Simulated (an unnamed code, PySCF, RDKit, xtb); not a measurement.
# BBrF2: which of the isomers drawn lies lowest?

Which of a sample of isomers of BBrF2 is the most stable in the gas at 298.15 K, and what are its properties? The sample is small against all isomers, and the most stable one of this formula need not be in it. One structure proposed beforehand is put among the starts (marked given), to see whether the search confirms or beats it.

The funnel: GFN2-xTB relaxations, single points with a density functional, relaxations at PBE0-D4/def2-SVP, harmonic vibrations, and a last energy at a higher level. All values are calculated.

### 1 Candidates

Isomers were drawn by moving bonds and hydrogen atoms under normal valences; this is a sample, not all of them. O–O, O–halogen and N–halogen bonds and N–N–N chains are not drawn. That gives 1 candidate.

```tsv
label	SMILES	spin
c772	FB(F)Br	singlet
```

Candidates are built by distance geometry, with a force field where one applies, in up to four conformers (letters a to d).

### 2 First filter: tight binding

All 2 starts are relaxed the same way. One of them, c772a (given structure), in full:

File start.xyz:

```xyz
4
c772a
B     -0.134900    -0.069000    -0.024700
Br     1.718600     0.805900     0.293100
F     -0.178400    -1.547500    -0.126600
F     -1.349900     0.750300    -0.162000
```

Started as:

```
$ xtb start.xyz --gfn 2 --opt
```

The program printed, cut to the lines that bear on the results:

```text
* xtb version 6.7.1
[...]
          :  # basis functions                  22          :
[...]
          :  # electrons                        24          :
[...]
          :  Hamiltonian                  GFN2-xTB          :
[...]
          :  net charge                          0          :
          :  unpaired electrons                  0          :
[...]
   *** convergence criteria satisfied after 15 iterations ***
[...]
   *** GEOMETRY OPTIMIZATION CONVERGED AFTER 10 ITERATIONS ***
[...]
   *** convergence criteria satisfied after 3 iterations ***
[...]
         ::                     SUMMARY                     ::
         :::::::::::::::::::::::::::::::::::::::::::::::::::::
         :: total energy             -14.910403404533 Eh    ::
         :: gradient norm              0.000074042592 Eh/a0 ::
         :: HOMO-LUMO gap              5.125042666352 eV    ::
         ::.................................................::
         :: SCC energy               -14.956141841345 Eh    ::
         :: -> isotropic ES            0.062546824125 Eh    ::
         :: -> anisotropic ES         -0.002010614345 Eh    ::
         :: -> anisotropic XC         -0.022107859687 Eh    ::
         :: -> dispersion             -0.001673921164 Eh    ::
         :: repulsion energy           0.045738436812 Eh    ::
         :: add. restraining           0.000000000000 Eh    ::
         :: total charge              -0.000000000000 e     ::
         :::::::::::::::::::::::::::::::::::::::::::::::::::::
[...]
        12        2.0000           -0.4640616             -12.6278 (HOMO)
        13                         -0.2757198              -7.5027 (LUMO)
[...]
     #   Z          covCN         q      C6AA      α(0)
     1   5          2.294     0.593    21.519     9.140
     2  35          0.918    -0.111   187.985    22.106
     3   9          0.756    -0.241    11.671     4.035
     4   9          0.756    -0.241    11.671     4.035
[...]
     #   Z sym  total        # sym  WBO       # sym  WBO       # sym  WBO
 ---------------------------------------------------------------------------
     1   5      3.323 --     2      1.119     3      1.102     4      1.102
     2  35      1.204 --     1      1.119
     3   9      1.199 --     1      1.102
     4   9      1.199 --     1      1.102
 ---------------------------------------------------------------------------
[...]
molecular dipole:
                 x           y           z       tot (Debye)
 q only:        0.207       0.103       0.037
   full:       -0.877      -0.434      -0.155       2.518
molecular quadrupole (traceless):
[...]
          | TOTAL ENERGY              -14.910403404533 Eh   |
          | GRADIENT NORM               0.000074042592 Eh/α |
          | HOMO-LUMO GAP               5.125042666352 eV   |
           -------------------------------------------------
[...]
```

### 3 Distinct minima at GFN2-xTB

2 of the 2 relaxations converged; 1 ended on a minimum already found. 1 distinct structure remains:

```tsv
label	start	SMILES after	spin	energy (kcal/mol)
c772a	given	FB(F)Br	singlet	0.0
```

### 4 Single points on the low minima

A choice of the minima (the low ones first, few conformers of a pattern, up to a cap) and the lowest that fell apart get a single point at r2SCAN-D4/def2-SVP on the tight-binding geometry, and one at HF/STO-3G for comparison. The lowest singlets are also tried as triplets at the same geometry (label ending in t). The first, c772a:

File input.yaml:

```yaml
crystal:
  periodic: [false, false, false]
  atoms:
    - {symbol: B, position_ang: [-0.093702, -0.068285, -0.023943]}
    - {symbol: Br, position_ang: [1.542452, 0.741525, 0.264800]}
    - {symbol: F, position_ang: [-0.203928, -1.366725, -0.117632]}
    - {symbol: F, position_ang: [-1.189422, 0.633185, -0.143425]}
basis:
  gaussian: {orbitals: def2-SVP}
hamiltonian: {xc: {name: r2SCAN}, dispersion: d4}
scf: {lower_state_search: off}
output: {orbitals: {seedname: orbitals}}
```

Started as:

```
$ dft run input.yaml --threads 2 --pin off --max-ram 5220MiB --events-out events.jsonl --progress --plain --runs-dir runs
```

The program printed, cut to the lines that bear on the results:

```text
Warning: RAYON_NUM_THREADS=2 ignored (pool sized by the plan → 2); use --threads N
Functional definition: r2SCAN
  name "r2SCAN"
[...]
795 factors; their error is unknown
[...]
mean field -76144.39554132 eV, -2798.2549236185 hartree, gradient 2.7e-6 eV, S^2 0.000000; 0 other end points of the search recorded, 0 dependent functions left out
reference -76144.39554788 eV, -2798.2549238597 hartree; 29, 29 occupied and 45, 45 virtual orbitals, 795 factors
Total energy: -76144.41116324 eV, -2798.2554977134 hartree
Checks for a lower state left out: stability, starts, cluster_reference, orbital_swaps, neighbouring_geometries, increment
```

It took 1.1 s on 2 threads of Arm Neoverse V1, shared host.

Relative energies in kcal/mol, each column from its lowest structure that stays in one piece:

```tsv
label	SMILES	spin	GFN2-xTB	HF/STO-3G	r2SCAN-D4/def2-SVP
c772a	FB(F)Br	singlet	0.0	0.0	0.0
c772at	FB(F)Br	triplet	–	–	170.4
```

### 5 Relaxing the best candidates

2 candidates are relaxed at PBE0-D4/def2-SVP (chosen among the lowest in one piece, with other spins of them). The first, c772a:

input.yaml: that of step 4 with these lines changed.

```diff
@@ -8,5 +8,10 @@
 basis:
-  gaussian: {orbitals: def2-SVP}
-hamiltonian: {xc: {name: r2SCAN}, dispersion: d4}
-scf: {lower_state_search: off}
-output: {orbitals: {seedname: orbitals}}
+  gaussian:
+    orbitals: def2-SVP
+hamiltonian:
+  xc: {name: PBE0}
+  dispersion: d4
+scf:
+  lower_state_search: "off"
+relax:
+  f_tol: 0.003
```

Started as:

```
$ dft run input.yaml --threads 2 --pin off --max-ram 5220MiB --events-out events.jsonl --progress --plain --runs-dir runs
```

The program printed, cut to the lines that bear on the results:

```text
Warning: RAYON_NUM_THREADS=2 ignored (pool sized by the plan → 2); use --threads N
[...]
Functional definition: PBE0
  name "PBE0"
[...]
770 factors; integrals over basis functions are off by at most 5.2e-4 eV
[...]
mean field -76133.16529567 eV, -2797.8422197029 hartree, gradient 2.0e-6 eV, S^2 0.000000; 0 other end points of the search recorded, 0 dependent functions left out
[...]
reference -76133.16531435 eV, -2797.8422203894 hartree; 29, 29 occupied and 45, 45 virtual orbitals, 770 factors
relax step   1: F+E_penalty+E_count = -76133.22562665 eV  Δ(F+E_penalty+E_count) = +0.000e0 eV  max|allowed force component| = 1.067e0 eV/Å  Δτ_max = 0.0000 Å  (14 SCF iters, accepted)
[...]
relax step   4: F+E_penalty+E_count = -76133.26062289 eV  Δ(F+E_penalty+E_count) = -4.472e-3 eV  max|allowed force component| = 8.026e-3 eV/Å  Δτ_max = 0.0090 Å  (20 SCF iters, accepted)
[...]
relax step   5: F+E_penalty+E_count = -76133.26062607 eV  Δ(F+E_penalty+E_count) = -3.180e-6 eV  max|allowed force component| = 8.574e-4 eV/Å  Δτ_max = 0.0003 Å  (12 SCF iters, accepted)
Total energy: -76133.26064482 eV, -2797.8457237196 hartree
Atom 0 at    -0.113275    -0.078000    -0.027512 Å, force     0.000211     0.000112     0.000022 eV/Å
Atom 1 at     1.569836     0.755132     0.269898 Å, force    -0.000749    -0.000355    -0.000127 eV/Å
Atom 2 at    -0.201604    -1.381410    -0.118239 Å, force     0.000612    -0.000614     0.000059 eV/Å
Atom 3 at    -1.199557     0.643979    -0.144347 Å, force    -0.000074     0.000857     0.000046 eV/Å
Dipole moment:     0.037129     0.018379     0.006562 e Å
Checks for a lower state left out: stability, starts, cluster_reference, orbital_swaps, neighbouring_geometries, increment
```

Wall time 5.1 s (2 threads of Arm Neoverse V1, shared host).

Energy change by step (eV): 0.0000, -0.0290, -0.0305, -0.0350, -0.0350.

After the run. Bond lengths: B1–Br2 1.901 Å, B1–F3 1.310 Å, B1–F4 1.310 Å. Angles: Br2–B1–F3 120.4°, Br2–B1–F4 120.4°, F3–B1–F4 119.1°.

### 6 Ranking at PBE0-D4/def2-SVP

```tsv
label	spin	r2SCAN-D4/def2-SVP (kcal/mol)	PBE0-D4/def2-SVP, relaxed (kcal/mol)	time	note
c772a	singlet	0.0	0.0	5.1 s	
c772at	triplet	170.4	107.7	70 s	fell apart ([Br].[F][B][F] ‡)
```

‡ marks the bonded skeleton alone, with all bonds drawn single: no Lewis structure was assigned that passes a check against the bond lengths.

c772a: Bond lengths: B1–Br2 1.901 Å, B1–F3 1.310 Å, B1–F4 1.310 Å. Angles: Br2–B1–F3 120.4°, Br2–B1–F4 120.4°, F3–B1–F4 119.1°.

c772at: Bond lengths: B1–F3 1.310 Å, B1–F4 1.310 Å. Angles: F3–B1–F4 120.4°. A long bond or contact: B1–Br2 3.186 Å.

### 7 Vibrations and thermal terms

The lowest few in one piece go on as finalists (c772at drops out). Harmonic vibrations at PBE0-D4/def2-SVP test each finalist and give the zero-point energy and the thermal terms. The first, c772a:

File input.yaml:

```yaml
basis:
  gaussian: {orbitals: def2-SVP}
crystal:
  periodic: [false, false, false]
  atoms:
    - {symbol: B, position_ang: [-0.113275, -0.078000, -0.027512]}
    - {symbol: Br, position_ang: [1.569836, 0.755132, 0.269898]}
    - {symbol: F, position_ang: [-0.201604, -1.381410, -0.118239]}
    - {symbol: F, position_ang: [-1.199557, 0.643979, -0.144347]}
phonons: {}
hamiltonian: {xc: pbe0, dispersion: d4}
scf: {lower_state_search: "off"}
```

Started as:

```
$ dft run input.yaml --threads 2 --pin off --max-ram 5220MiB --events-out events.jsonl --progress --plain --runs-dir runs
```

The program printed, cut to the lines that bear on the results:

```text
Warning: RAYON_NUM_THREADS=2 ignored (pool sized by the plan → 2); use --threads N
Functional definition: PBE0
  name "PBE0"
[...]
770 factors; integrals over basis functions are off by at most 3.7e-4 eV
[...]
mean field -76133.20052709 eV, -2797.8435144339 hartree, gradient 2.8e-6 eV, S^2 0.000000; 0 other end points of the search recorded, 0 dependent functions left out
[...]
reference -76133.20054584 eV, -2797.8435151230 hartree; 29, 29 occupied and 45, 45 virtual orbitals, 770 factors
[...]
770 factors; integrals over basis functions are off by at most 3.7e-4 eV
mean field -76133.20040154 eV, -2797.8435098198 hartree, gradient 1.5e-6 eV, S^2 0.000000; 0 other end points of the search recorded, 0 dependent functions left out
[...]
reference -76133.20042029 eV, -2797.8435105089 hartree; 29, 29 occupied and 45, 45 virtual orbitals, 770 factors
[...]
770 factors; integrals over basis functions are off by at most 3.7e-4 eV
[...]
770 factors; integrals over basis functions are off by at most 3.7e-4 eV
[...]
mean field -76133.20044560 eV, -2797.8435114392 hartree, gradient 1.9e-6 eV, S^2 0.000000; 0 other end points of the search recorded, 0 dependent functions left out
[...]
reference -76133.20046436 eV, -2797.8435121283 hartree; 29, 29 occupied and 45, 45 virtual orbitals, 770 factors
Total energy: -76133.26064491 eV, -2797.8457237228 hartree
Atom 0 at    -0.113275    -0.078000    -0.027512 Å, force     0.000227     0.000112     0.000040 eV/Å
Atom 1 at     1.569836     0.755132     0.269898 Å, force    -0.000737    -0.000365    -0.000130 eV/Å
Atom 2 at    -0.201604    -1.381410    -0.118239 Å, force     0.000617    -0.000609     0.000055 eV/Å
Atom 3 at    -1.199557     0.643979    -0.144347 Å, force    -0.000107     0.000861     0.000036 eV/Å
Dipole moment:     0.037129     0.018379     0.006561 e Å
Vibrations: 299.48 356.75 571.92 643.60 1241.11 1482.25 cm⁻¹, zero-point energy 0.284860 eV
Checks for a lower state left out: stability, starts, cluster_reference, orbital_swaps, neighbouring_geometries, increment
```

Run time: 7.5 s. Hardware: 2 threads of Arm Neoverse V1, shared host.

### 8 Thermal terms of the finalists

At 298.15 K and 1 atm, ideal gas, rigid rotor and harmonic oscillator:

```tsv
label	SMILES	spin	point group	lowest mode (cm⁻¹)	zero-point (kcal/mol)	G − E (kcal/mol)
c772a	FB(F)Br	singlet	C2v	299	6.6	-10.8
```

### 9 Energies at the top level

Single points at CCSD(T)/def2-TZVP on the refined geometries decide the order.

c772a, CCSD(T)/def2-TZVP:

File input.yaml:

```yaml
crystal:
  periodic: [false, false, false]
  atoms:
    - {symbol: B, position_ang: [-0.113275, -0.078000, -0.027512]}
    - {symbol: Br, position_ang: [1.569836, 0.755132, 0.269898]}
    - {symbol: F, position_ang: [-0.201604, -1.381410, -0.118239]}
    - {symbol: F, position_ang: [-1.199557, 0.643979, -0.144347]}
basis:
  gaussian:
    orbitals: def2-TZVP
correlation:
  method: ccsd_t
  frozen_orbitals: {B: 1, Br: 9, F: 1}
```

Started as:

```
$ dft run input.yaml --threads 2 --pin off --max-ram 5220MiB --events-out events.jsonl --progress --plain --runs-dir runs
```

The program printed, cut to the lines that bear on the results:

```text
Warning: RAYON_NUM_THREADS=2 ignored (pool sized by the plan → 2); use --threads N
Functional definition: HF
  name "HF"
[...]
947 factors; integrals over basis functions are off by at most 1.3e-3 eV
[...]
mean field -76089.64093530 eV, -2796.2427289611 hartree, gradient 1.4e-6 eV, S^2 0.000000; 0 other end points of the search recorded, 0 dependent functions left out
12 core orbitals not correlated: weight in the atoms' cores, before any rotation towards them, 1.000 or more for the frozen orbitals, at most 0.000 for the correlated occupied ones
reference -76089.64093530 eV, -2796.2427289611 hartree; 17, 17 occupied and 112, 112 virtual orbitals, 947 factors
second order -23.43807490 eV of doubles, -0.00000000 eV of singles
cycle   1  -23.06976784 eV  change    3.7e-1 eV  update   9.3e-2
[...]
cycle   8  -23.59408420 eV  change    4.1e-5 eV  update   2.4e-5
perturbative correction -0.75080732 eV, -0.0275916600 hartree
Total energy: -76113.98582682 eV, -2797.1373872229 hartree
```

Wall time 7.5 s (2 threads of Arm Neoverse V1, shared host); peak memory 0.61 GiB.

### 10 Putting it together

Energies in kcal/mol from c772a; G adds the thermal terms to the CCSD(T)/def2-TZVP energy. The columns left of the relaxed level are at the tight-binding geometries.

```tsv
label	SMILES	spin	GFN2-xTB	HF/STO-3G	r2SCAN-D4/def2-SVP	PBE0-D4/def2-SVP	HF/def2-TZVP	MP2/def2-TZVP	CCSD(T)/def2-TZVP	G	share at equilibrium	T1
c772a	FB(F)Br	singlet	0.0	0.0	0.0	0.0	0.0	0.0	0.0	0.0	100.0 %	0.011
```

Lowest found: c772a, `FB(F)Br`, a singlet of point group C2v. Bond lengths: B1–Br2 1.901 Å, B1–F3 1.310 Å, B1–F4 1.310 Å. Angles: Br2–B1–F3 120.4°, Br2–B1–F4 120.4°, F3–B1–F4 119.1°.

```xyz
4

B    -0.1133   -0.0780   -0.0275
Br    1.5698    0.7551    0.2699
F    -0.2016   -1.3814   -0.1182
F    -1.1996    0.6440   -0.1443
```

### 11 Density, orbitals and dipole (PBE0/def2-TZVPD)

File input.yaml:

```yaml
crystal:
  periodic: [false, false, false]
  atoms:
    - symbol: B
      position_ang: [-0.113275, -0.078000, -0.027512]
    - symbol: Br
      position_ang: [1.569836, 0.755132, 0.269898]
    - symbol: F
      position_ang: [-0.201604, -1.381410, -0.118239]
    - symbol: F
      position_ang: [-1.199557, 0.643979, -0.144347]
basis:
  gaussian: {orbitals: def2-TZVPD}
hamiltonian: {xc: pbe0}
output: {forces: true, orbitals: {seedname: orbitals}}
```

Started as:

```
$ dft run input.yaml --threads 2 --pin off --max-ram 5220MiB --events-out events.jsonl --progress --plain --runs-dir runs
```

The program printed, cut to the lines that bear on the results:

```text
Warning: RAYON_NUM_THREADS=2 ignored (pool sized by the plan → 2); use --threads N
Functional definition: PBE0
  name "PBE0"
[...]
1031 factors; their error is unknown
[...]
mean field -76149.08798045 eV, -2798.4273675757 hartree, gradient 1.1e-5 eV, S^2 0.000000; 0 other end points of the search recorded, 0 dependent functions left out
[...]
reference -76149.08802306 eV, -2798.4273691418 hartree; 29, 29 occupied and 145, 145 virtual orbitals, 1031 factors
Total energy: -76149.08802306 eV, -2798.4273691418 hartree
Atom 0 at    -0.113275    -0.078000    -0.027512 Å, force    -0.024682    -0.012217    -0.004361 eV/Å
Atom 1 at     1.569836     0.755132     0.269898 Å, force     0.020867     0.010329     0.003687 eV/Å
Atom 2 at    -0.201604    -1.381410    -0.118239 Å, force     0.003004    -0.001281     0.000366 eV/Å
Atom 3 at    -1.199557     0.643979    -0.144347 Å, force     0.000811     0.003169     0.000308 eV/Å
Dipole moment:     0.053450     0.026457     0.009445 e Å
```

Wall time 4.2 s (2 threads of Arm Neoverse V1, shared host).

### 12 Frequencies after a tight-binding relaxation (GFN2-xTB)

File start.xyz:

```xyz
4
c772a
B     -0.113275    -0.078000    -0.027512
Br     1.569836     0.755132     0.269898
F     -0.201604    -1.381410    -0.118239
F     -1.199557     0.643979    -0.144347
```

Started as:

```
$ xtb start.xyz --gfn 2 --ohess tight
```

The program printed, cut to the lines that bear on the results:

```text
* xtb version 6.7.1
[...]
          :  # basis functions                  22          :
[...]
          :  # electrons                        24          :
[...]
          :  Hamiltonian                  GFN2-xTB          :
[...]
          :  net charge                          0          :
          :  unpaired electrons                  0          :
[...]
   *** convergence criteria satisfied after 13 iterations ***
[...]
   *** GEOMETRY OPTIMIZATION CONVERGED AFTER 9 ITERATIONS ***
[...]
   *** convergence criteria satisfied after 3 iterations ***
[...]
         ::                     SUMMARY                     ::
         :::::::::::::::::::::::::::::::::::::::::::::::::::::
         :: total energy             -14.910403407719 Eh    ::
         :: gradient norm              0.000026862894 Eh/a0 ::
         :: HOMO-LUMO gap              5.124796631629 eV    ::
         ::.................................................::
         :: SCC energy               -14.956130437416 Eh    ::
         :: -> isotropic ES            0.062548053838 Eh    ::
         :: -> anisotropic ES         -0.002011025188 Eh    ::
         :: -> anisotropic XC         -0.022107915491 Eh    ::
         :: -> dispersion             -0.001673925342 Eh    ::
         :: repulsion energy           0.045727029697 Eh    ::
         :: add. restraining           0.000000000000 Eh    ::
         :: total charge              -0.000000000000 e     ::
         :::::::::::::::::::::::::::::::::::::::::::::::::::::
[...]
        12        2.0000           -0.4640660             -12.6279 (HOMO)
        13                         -0.2757334              -7.5031 (LUMO)
[...]
     #   Z          covCN         q      C6AA      α(0)
     1   5          2.294     0.593    21.519     9.140
Molecule has the following symmetry elements: (C2) 2*(sigma)
It seems to be the C2v point group
     2  35          0.918    -0.111   187.984    22.106
     3   9          0.756    -0.241    11.671     4.035
     4   9          0.756    -0.241    11.671     4.035
[...]
          | TOTAL ENERGY              -14.910403407721 Eh   |
          | TOTAL ENTHALPY            -14.895855030271 Eh   |
          | TOTAL FREE ENERGY         -14.928753931628 Eh   |
          | GRADIENT NORM               0.000026772748 Eh/α |
[...]
```

### 13 Electronic excitations (TD-CAM-B3LYP/def2-SVPD)

An in-house driver calls PySCF's response routines at TD-CAM-B3LYP/def2-SVPD; it has no typed input.

The program printed:

```text
coarse grid: 23112 points
cycle   1  E = -2798.3683399412  dE = -5.803e-01  |g| = 6.316e-01  |ddm| = 2.526e+00
cycle   2  E = -2798.3478918005  dE =  2.045e-02  |g| = 7.804e-01  |ddm| = 1.167e+00
cycle   3  E = -2798.4455094755  dE = -9.762e-02  |g| = 4.644e-02  |ddm| = 5.621e-01
cycle   4  E = -2798.4458823903  dE = -3.729e-04  |g| = 1.426e-02  |ddm| = 7.715e-02
cycle   5  E = -2798.4459365132  dE = -5.412e-05  |g| = 5.242e-03  |ddm| = 2.103e-02
cycle   6  E = -2798.4459420658  dE = -5.553e-06  |g| = 7.559e-04  |ddm| = 6.806e-03
final grid: 47496 points
cycle   7  E = -2798.4458531698  dE = -8.926e-08  |g| = 5.664e-04  |ddm| = 1.493e-03
cycle   8  E = -2798.4458531829  dE = -1.315e-08  |g| = 4.576e-04  |ddm| = 9.717e-04
cycle   9  E = -2798.4458532012  dE = -1.825e-08  |g| = 2.542e-05  |ddm| = 4.155e-04
cycle  10  E = -2798.4458532014  dE = -1.783e-10  |g| = 1.381e-05  |ddm| = 4.484e-05
converged SCF energy = -2798.4458532014

Static polarisability (au): isotropic 35.054, principal 29.552 33.327 42.281

Singlet excitations
state   eV       nm        f      main configurations
  1   6.9855    177.5   0.00000   H->L+1 1.00
  2   7.7559    159.9   0.04640   H->L 0.89
  3   7.8328    158.3   0.10635   H-1->L+1 0.94
  4   8.0430    154.2   0.06190   H-1->L 0.87
  5   8.8346    140.3   0.02837   H->L+2 0.59, H->L+5 0.30
  6   9.1200    135.9   0.01531   H-1->L+2 0.41, H-1->L+5 0.26, H-2->L+1 0.25
  7   9.2721    133.7   0.03612   H-2->L+1 0.72, H-1->L+2 0.12
  8   9.5276    130.1   0.00000   H->L+4 0.98

Triplet excitations (Tamm-Dancoff, eV): 6.8288 6.8624 7.3528
```

The roots found:

```tsv
excited state	energy (eV)	strength
1	6.986	0.0000
2	7.756	0.0464
3	7.833	0.1064
4	8.043	0.0619
5	8.835	0.0284
6	9.120	0.0153
7	9.272	0.0361
8	9.528	0.0000
```

(Part 1 of 2 ends here.)
